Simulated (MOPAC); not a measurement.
# C2H5Te (SMILES CC[Te]): AM1

Aim: the vertical ionisation energy of C2H5Te at AM1, from 2 runs. 

The calculation is run with MOPAC 23.2.5.

6 further runs of the same task are left out: 1 that didn't finish, 5 set aside as unsound or not needed.

### Step 1. The system as given

The species is C2H5Te (8 atoms), meant as a doublet with charge 0. SMILES: `CC[Te]`. Geometry: optimised at AM1.

Bond lengths: C1–C2 1.501 Å, C2–Te3 1.985 Å, C1–H4 1.119 Å, C1–H5 1.117 Å, C1–H6 1.117 Å, C2–H7 1.124 Å, C2–H8 1.124 Å. Some angles: C1–C2–Te3 113.1°, C1–C2–H7 108.9°, C1–C2–H8 108.9°, Te3–C2–H7 110.2°, Te3–C2–H8 110.2°, C2–C1–H4 110.6°, C2–C1–H5 110.8°, C2–C1–H6 110.8°, H7–C2–H8 105.3°, H4–C1–H5 108.2°.

### Step 2. Vibrational wavenumbers at AM1

input.mop reads:

```
am1 force thermo(298,398,100) aux(precision=9) threads=1

CC[Te]
C     -0.412385 1     0.561718 1    -0.254019 1
C      0.353458 1    -0.642538 1     0.212622 1
Te     2.072155 1    -0.180373 1     1.090731 1
H     -1.370224 1     0.254327 1    -0.743273 1
H      0.184359 1     1.148553 1    -0.994127 1
H     -0.659388 1     1.231718 1     0.605250 1
H      0.536933 1    -1.319453 1    -0.666077 1
H     -0.294315 1    -1.235579 1     0.914466 1
```

Launch:

```
$ mopac input.mop
```

input.out:

```text
MOPAC v23.2.5
AM1 CALCULATION RESULTS
[...]
           Empirical Formula: C2 H5 Te  =     8 atoms
      MOLECULAR POINT GROUP   :   Cs
[...]
 DIPOLE           X         Y         Z       TOTAL
 POINT-CHG.     0.327     0.804    -0.001     0.868
 HYBRID        -0.674    -1.683     0.000     1.813
 SUM           -0.348    -0.879    -0.000     0.945
          GRADIENT NORM =   0.08301
[...]
          ZERO POINT ENERGY      40.527 KCAL/MOL
[...]
 FREQUENCY           184.40         C 1 -- H 4         +29.0% (321.5%)      0.0%
[...]
 FREQUENCY           290.43         C 1 -- C 2         +18.7% (259.2%)      0.0%
[...]
 FREQUENCY          3046.90         C 1 -- H 4         +59.6% ( 79.5%)     99.5%
[...]
 FREQUENCY          3061.58         C 1 -- H 5         +47.8% ( 71.5%)     97.5%
[...]
 FREQUENCY          3065.84         C 2 -- H 7         +41.9% ( 64.0%)     97.3%
[...]
 FREQUENCY          3151.87         C 1 -- H 6         +36.6% ( 58.3%)     96.9%
[...]
   TEMP. (K)   PARTITION FUNCTION   H.O.F.    ENTHALPY  HEAT CAPACITY ENTROPY
                                   KCAL/MOL   CAL/MOLE    CAL/K/MOL  CAL/K/MOL
 298.00  VIB.     0.2556D+01                   912.4304     7.2243     4.9264
         ROT.     0.4923D+05                   888.2803     2.9808    24.4510
         INT.     0.1258D+06                  1800.7107    10.2051    29.3774
         TRA.     0.1896D+28                  1480.4672     4.9680    41.0539
         TOT.                       15.392    3281.1778    15.1732    70.4313
 298.00  VIB.     0.2556D+01                   912.4304     7.2243     4.9264
         ROT.     0.4923D+05                   888.2803     2.9808    24.4510
[...]
           FORCE CONSTANT IN CARTESIAN COORDINATES (Millidynes/A)
    ATOM   CHEMICAL       X               Y               Z
   NUMBER   SYMBOL  FORCE CONSTANT  FORCE CONSTANT  FORCE CONSTANT
      1       C        8.786239        8.037266        8.036813
      2       C        8.052792        6.069374        6.829087
      3      Te        0.936637        3.195168        0.111599
      4       H        1.349785        4.695480        0.653446
      5       H        1.386675        1.669875        3.715517
      6       H        1.386520        1.669663        3.715884
      7       H        1.228963        1.730588        3.453539
      8       H        1.229096        1.730807        3.453187
[...]
 * JOB ENDED NORMALLY *
[...]
```

It took 0.45 s on 1 thread of Arm Neoverse N1, shared host.

### Step 3. The singlet cation: the energy at AM1

input.mop reads:

```
AM1 DISP CHARGE=1 1SCF AUX(PRECISION=6) THREADS=1
energy of C2H5Te

C     -0.412385 +1     0.561718 +1    -0.254019 +1
C      0.353458 +1    -0.642538 +1     0.212622 +1
Te     2.072155 +1    -0.180373 +1     1.090731 +1
H     -1.370224 +1     0.254327 +1    -0.743273 +1
H      0.184359 +1     1.148553 +1    -0.994127 +1
H     -0.659388 +1     1.231718 +1     0.605250 +1
H      0.536933 +1    -1.319453 +1    -0.666077 +1
H     -0.294315 +1    -1.235579 +1     0.914466 +1
```

Launch:

```
$ mopac input.mop
```

input.out:

```text
MOPAC v23.2.5
AM1 CALCULATION RESULTS
[...]
           Empirical Formula: C2 H5 Te  =     8 atoms
      MOLECULAR POINT GROUP   :   Cs
[...]
     SCF FIELD WAS ACHIEVED
[...]
                              SUM =        218.44525 KCAL/MOL = FINAL HEAT OF FORMATION
          TOTAL ENERGY            =       -457.52053 EV
          ELECTRONIC ENERGY       =      -1298.42151 EV
          CORE-CORE REPULSION     =        840.90098 EV
          COSMO AREA              =        110.79 SQUARE ANGSTROMS
          COSMO VOLUME            =        100.02 CUBIC ANGSTROMS
          IONIZATION POTENTIAL    =         12.058848 EV
          HOMO LUMO ENERGIES (EV) =        -12.059 -8.685
          NO. OF FILLED LEVELS    =          9
          MOLECULAR WEIGHT        =        156.6615         POINT GROUP:  Cs
[...]
                             CARTESIAN COORDINATES
   1    C       -0.412385000     0.561718000    -0.254019000
   2    C        0.353458000    -0.642538000     0.212622000
   3   Te        2.072155000    -0.180373000     1.090731000
   4    H       -1.370224000     0.254327000    -0.743273000
   5    H        0.184359000     1.148553000    -0.994127000
   6    H       -0.659388000     1.231718000     0.605250000
   7    H        0.536933000    -1.319453000    -0.666077000
   8    H       -0.294315000    -1.235579000     0.914466000
           Empirical Formula: C2 H5 Te  =     8 atoms
      MOLECULAR POINT GROUP   :   Cs
[...]
              NET ATOMIC CHARGES AND DIPOLE CONTRIBUTIONS
  ATOM NO.   TYPE          CHARGE      No. of ELECS.   s-Pop       p-Pop
    1          C          -0.224949        4.2249     1.22613     2.99882
    2          C          -0.461785        4.4618     1.25413     3.20765
    3         Te           1.042169        4.9578     1.95351     3.00432
    4          H           0.115516        0.8845     0.88448
    5          H           0.095561        0.9044     0.90444
    6          H           0.095573        0.9044     0.90443
    7          H           0.168954        0.8310     0.83105
    8          H           0.168961        0.8310     0.83104
 DIPOLE           X         Y         Z       TOTAL
 POINT-CHG.     1.217    -0.191     0.649     1.393
 HYBRID        -1.572    -0.533    -0.797     1.842
 SUM           -0.355    -0.724    -0.148     0.820
[...]
 * JOB ENDED NORMALLY *
[...]
```

Wall time 0.04 s (1 thread of Arm Neoverse N1, shared host).

### Step 4. Outcome

Level: AM1.

```
                                          quantity           value
                     run 2, AM1: heat of formation   15.4 kcal/mol
            run 2, AM1: lowest harmonic wavenumber        184 cm⁻¹
           run 2, AM1: highest harmonic wavenumber       3152 cm⁻¹
                     run 2, AM1: zero-point energy    169.6 kJ/mol
                      singlet cation: total energy    -16.81357 Eh
                       singlet cation: HOMO energy       -12.06 eV
                       singlet cation: LUMO energy        -8.69 eV
                     singlet cation: HOMO–LUMO gap         3.37 eV
                 singlet cation: heat of formation  218.4 kcal/mol
vertical ionisation energy (to the singlet cation)        8.805 eV
```

In words: The vertical ionisation energy comes to 8.81 eV (850 kJ/mol). Only the singlet of the ionised species was computed; a triplet could lie lower. All 18 modes (run 2, AM1) are real, so the shape is a minimum at this level.
